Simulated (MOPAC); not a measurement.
# NBrO (nitrosyl bromide) at PM6-D3

What is the vertical ionisation energy of NBrO (nitrosyl bromide) at PM6-D3? 

The results are computed with MOPAC 23.2.5.

3 further runs of the same task are left out: 3 set aside as unsound or not needed.

## (1) Starting point

The species is NBrO (3 atoms), meant as a singlet with charge 0. SMILES: `O=NBr`. Geometry: optimised at PM6-D3.

Bond lengths: O1–N2 1.143 Å, N2–Br3 2.053 Å. Angles: O1–N2–Br3 119.9°.

## (2) Vibrational wavenumbers at PM6-D3

Input file run.mop:

```
PM6-D3 FORCE CHARGE=0 THERMO THREADS=1 AUX(PRECISION=6)
job BrNO

O 0.955939 1 -0.693772 1 0.458784 1
N -0.043517 1 -0.597477 1 -0.086660 1
Br -0.892607 1 1.253001 1 -0.351139 1
```

Started as:

```
$ mopac run.mop
```

run.out:

```text
MOPAC v23.2.5
PM6-D3 CALCULATION RESULTS
[...]
           Empirical Formula: N O Br  =     3 atoms
      MOLECULAR POINT GROUP   :   Cs
[...]
 DIPOLE           X         Y         Z       TOTAL
 POINT-CHG.    -1.334    -2.267     0.000     2.630
 HYBRID        -0.576     0.833     0.000     1.013
 SUM           -1.910    -1.434     0.000     2.388
          GRADIENT NORM =   0.07181
[...]
          ZERO POINT ENERGY       4.484 KCAL/MOL
[...]
 FREQUENCY           389.88         O 1 -- Br3         +48.1% (155.6%)     95.0%
[...]
 FREQUENCY           839.71         N 2 -- Br3         +52.9% (100.4%)     93.7%
[...]
 FREQUENCY          1907.16         O 1 -- N 2         +65.9% (100.0%)    100.0%
[...]
   TEMP. (K)   PARTITION FUNCTION   H.O.F.    ENTHALPY  HEAT CAPACITY ENTROPY
                                   KCAL/MOL   CAL/MOLE    CAL/K/MOL  CAL/K/MOL
 298.00  VIB.     0.1201D+01                   243.0963     2.0951     1.1789
         ROT.     0.2319D+05                   888.2803     2.9808    22.9548
         INT.     0.2783D+05                  1131.3766     5.0759    24.1337
         TRA.     0.1114D+28                  1480.4672     4.9680    39.9974
         TOT.                       -0.272    2611.8437    10.0440    64.1311
 200.00  VIB.     0.1067D+01                    77.5449     1.2457     0.5165
         ROT.     0.1275D+05                   596.1613     2.9808    21.7661
[...]
           FORCE CONSTANT IN CARTESIAN COORDINATES (Millidynes/A)
    ATOM   CHEMICAL       X               Y               Z
   NUMBER   SYMBOL  FORCE CONSTANT  FORCE CONSTANT  FORCE CONSTANT
      1       O       16.332884        0.764807        0.002377
      2       N       16.494925        4.623310        0.011777
      3      Br        1.707668        4.017596        0.001684
[...]
 * JOB ENDED NORMALLY *
[...]
```

Run time: 0.1 s. Hardware: 1 thread of Arm Neoverse N1, shared host.

## (3) The doublet cation: a single-point energy at PM6-D3

Input file brno.mop:

```
PM6-D3 CHARGE=1 1SCF UHF DISP THREADS=1 AUX(PRECISION=6)
job BrNO

O 0.955939 1 -0.693772 1 0.458784 1
N -0.043517 1 -0.597477 1 -0.086660 1
Br -0.892607 1 1.253001 1 -0.351139 1
```

Started as:

```
$ mopac brno.mop
```

brno.out:

```text
MOPAC v23.2.5
PM6-D3 CALCULATION RESULTS
[...]
           Empirical Formula: N O Br  =     3 atoms
      MOLECULAR POINT GROUP   :   Cs
[...]
     SCF FIELD WAS ACHIEVED
[...]
                              SUM =        229.70882 KCAL/MOL = FINAL HEAT OF FORMATION
          TOTAL ENERGY            =       -687.71283 EV
          ELECTRONIC ENERGY       =      -1349.29959 EV
          CORE-CORE REPULSION     =        661.58676 EV
          COSMO AREA              =         85.71 SQUARE ANGSTROMS
          COSMO VOLUME            =         68.04 CUBIC ANGSTROMS
          IONIZATION POTENTIAL    =         17.271867 EV
          ALPHA SOMO LUMO (EV)    =        -17.605 -8.800
          BETA  SOMO LUMO (EV)    =        -17.272 -9.732
          NO. OF ALPHA ELECTRONS  =          9
          NO. OF BETA  ELECTRONS  =          8
          MOLECULAR WEIGHT        =        109.9101         POINT GROUP:  Cs
[...]
                             CARTESIAN COORDINATES
   1    O        0.955939000    -0.693772000     0.458784000
   2    N       -0.043517000    -0.597477000    -0.086660000
   3   Br       -0.892607000     1.253001000    -0.351139000
           Empirical Formula: N O Br  =     3 atoms
      MOLECULAR POINT GROUP   :   Cs
[...]
              NET ATOMIC CHARGES AND DIPOLE CONTRIBUTIONS
  ATOM NO.   TYPE          CHARGE      No. of ELECS.   s-Pop       p-Pop       d-Pop
    1          O           0.333772        5.6662     1.89900     3.76723
    2          N           0.334318        4.6657     1.74368     2.92201
    3         Br           0.331909        6.6681     1.99615     4.66488     0.00706
 DIPOLE           X         Y         Z       TOTAL
 POINT-CHG.     2.515    -3.599     0.995     4.502
 HYBRID         0.367     0.524     0.263     0.692
 SUM            2.882    -3.074     1.258     4.398
[...]
                    (S**2)  =    0.869719
[...]
 * JOB ENDED NORMALLY *
[...]
```

Run time: 0.04 s. Hardware: 1 thread of Arm Neoverse N1, shared host.

## (4) Summary of results

Level: PM6-D3.

| quantity | value |
| --- | --- |
| run 2, PM6-D3: heat of formation | -0.3 kcal/mol |
| run 2, PM6-D3: lowest harmonic wavenumber | 390 cm⁻¹ |
| run 2, PM6-D3: highest harmonic wavenumber | 1907 cm⁻¹ |
| run 2, PM6-D3: zero-point energy | 18.8 kJ/mol |
| doublet cation: total energy | -25.27298 Eh |
| doublet cation: HOMO energy (over α and β) | -17.27 eV |
| doublet cation: LUMO energy (over α and β) | -9.73 eV |
| doublet cation: dispersion energy | -0.78 kJ/mol |
| doublet cation: heat of formation | 229.7 kcal/mol |
| doublet cation: ⟨S²⟩ | 0.870 |
| vertical ionisation energy (to the doublet cation) | 9.973 eV |

**Reading.** Removing an electron at fixed nuclei costs 9.97 eV (962 kJ/mol). All 3 modes (run 2, PM6-D3) are real, so the shape is a minimum at this level. ⟨S²⟩ (doublet cation) is 0.87 where a pure doublet has 0.75: the reference is spin-contaminated.
